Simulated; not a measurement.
# Cl: a trial structure relaxed, part 2 of 2

Where does Cl go from the start given, trigonal selenium type (P3_121, No. 152)?

DFT r2SCAN, scalar-relativistic, plane waves, PAW.

**4. Relaxation repeated**

input.yaml

```yaml
crystal:
  lattice:
    - [3.8958855284, 0.0, 0.0]
    - [-1.9479427642, 3.3739358378, 0.0]
    - [0.0, 0.0, 6.597297136]
  atoms:
    - { symbol: Cl, position: [0.0864349329, 0.0, 0.3333333333] }
    - { symbol: Cl, position: [0.0, 0.0864349329, 0.6666666667] }
    - { symbol: Cl, position: [0.9135650671, 0.9135650671, 0.0] }
basis:
  ecutwfc: 500
kpoints:
  mp_grid: { grid: [15, 15, 8] }
hamiltonian:
  xc: r2scan
scf:
  occupations: { method: gaussian, width: 0.1 }
output:
  forces: true
  stress: true
  eigenvalues: true
relax:
  adjacent_minimum: "off"
  f_tol: 0.01
  max_steps: 80
  cell: { stress_tol: 0.05 }
```

What it wrote, shortened:

```text
Warning: RAYON_NUM_THREADS=1 ignored (pool sized by the plan → 1); use --threads N
[...]
Pseudopotentials: kind: paw
Pseudopotential: Cl, paw, valence charge 7, recommended cutoff 500 eV (meta_gga), Cl.paw
Functional definition: r2SCAN
[...]
Crystal: 3 atoms, lattice volume = 86.718 Å³
Basis set: ecut = 500 eV, 2203 PW (Γ), exchange–correlation on 120×120×200 points (64 copies of the dense FFT grid, shifted against one another)
Bands: 15, of which v1, the nominal top of the filled ones, is band 11 counted from 1 (10 counted from 0)
Symmetry: 6 space group operations
Space group: P3121 (ITA 152), of the structure as read, at distance tolerance 4.4e-5 Å
k-points: 192 of 1800 (time reversal used)
[...]
SCF iter   1: F=—  HF=-3250.326528 eV  |F-HF|=—  |Δ(HF+E_count)|=         —  Δρ=5.57e-3  dr2=1.57e-2  dr2_τ=2.92e-2  ethr=1.77e-3  ⟨swp⟩=6.1  Hψ=18194  notcnv=0
[...]
       -0.000000      -0.000000      -0.007673
  P = ⅓ Tr σ = -0.0099 GPa (-0.099 kbar)
--- Band table (eV; the first three rows and the last of 192) ---
  k-point 0: bands = ["-16.7809", "-14.1073", "-14.1073", "-4.0543", "-4.0543", "-2.0952", "-2.0952", "-0.9245", "-0.4840", "-0.1846", "-0.1846", "4.7821", "6.7119", "9.3277", "9.3277"]
[...]
--- Relaxed structure (3 steps of the walk, 3 accepted, 1 SCFs on fresh bases) ---
  F+E_penalty+E_count = -3250.32928202 eV   max|allowed force component| = 4.333e-4 eV/Å   (the final SCF, on the basis selected at the relaxed cell)
  cell:  # Å, volume = 86.5976 Å³
    - [3.8893153255866992, 4.972465059853701e-33, -4.351493043327283e-20]
    - [-1.9446576627933496, 3.368245875286227, -3.9938436205065506e-19]
    - [-7.368823437681531e-20, -8.234886211349539e-19, 6.610414298971149]
  atoms:
    - { symbol: Cl, position: [0.0858975948166554, 1.2037062152420224e-35, 0.3333333333333333] }
    - { symbol: Cl, position: [-1.3783661624412954e-17, 0.08589759481665538, 0.6666666666666666] }
    - { symbol: Cl, position: [0.9141024051833444, 0.9141024051833444, 1.446789531265172e-20] }
```

It took 97 s on 1 thread of an x86-64 CPU, shared host; peak memory 0.96 GiB.

Step by step:

```csv
step,energy from step 1 (eV/cell),largest force component (eV/Å),pressure (GPa),volume (Å³)
1,0.0000,0.0005,0.11,86.72
2,-0.0002,0.0047,0.03,86.70
3,-0.0002,0.0005,-0.01,86.60
4,-0.0002,0.0004,-0.01,86.60
```

Step 1 is the start. Step 4 repeats the geometry before it on a plane-wave basis chosen anew for that cell, so its energy need not be comparable with the rows above.

|  | before | after | change |
| --- | --- | --- | --- |
| a (Å) | 3.896 | 3.889 | -0.2 % |
| b (Å) | 3.896 | 3.889 | -0.2 % |
| c (Å) | 6.597 | 6.610 | +0.2 % |
| volume (Å³/atom) | 28.91 | 28.87 | -0.1 % |
| shortest distance (Å) | 2.275 | 2.278 | +0.1 % |
| space group (0.01 Å) | P3_121 | P3_121 | same |

The run keeps the 6 symmetry operations of the start, so it could not have lowered the symmetry.

**5. Results**

This closing draws on all 2 parts. Changes of volume or cell count from the first structure of part 1.

```
       quantity                                                                       value
           cell  a = 3.889 Å, b = 3.889 Å, c = 6.610 Å, α = 90.00°, β = 90.00°, γ = 120.00°
    space group                                                            P3_121 (No. 152)
         volume                                                               28.87 Å³/atom
gap on the mesh                                                                none (metal)
```

The space group stayed P3_121, and from the first guess the volume went from 29.02 to 28.87 Å³/atom. Spin polarisation is off in the runs that give these values; a magnetic solution could lie lower.
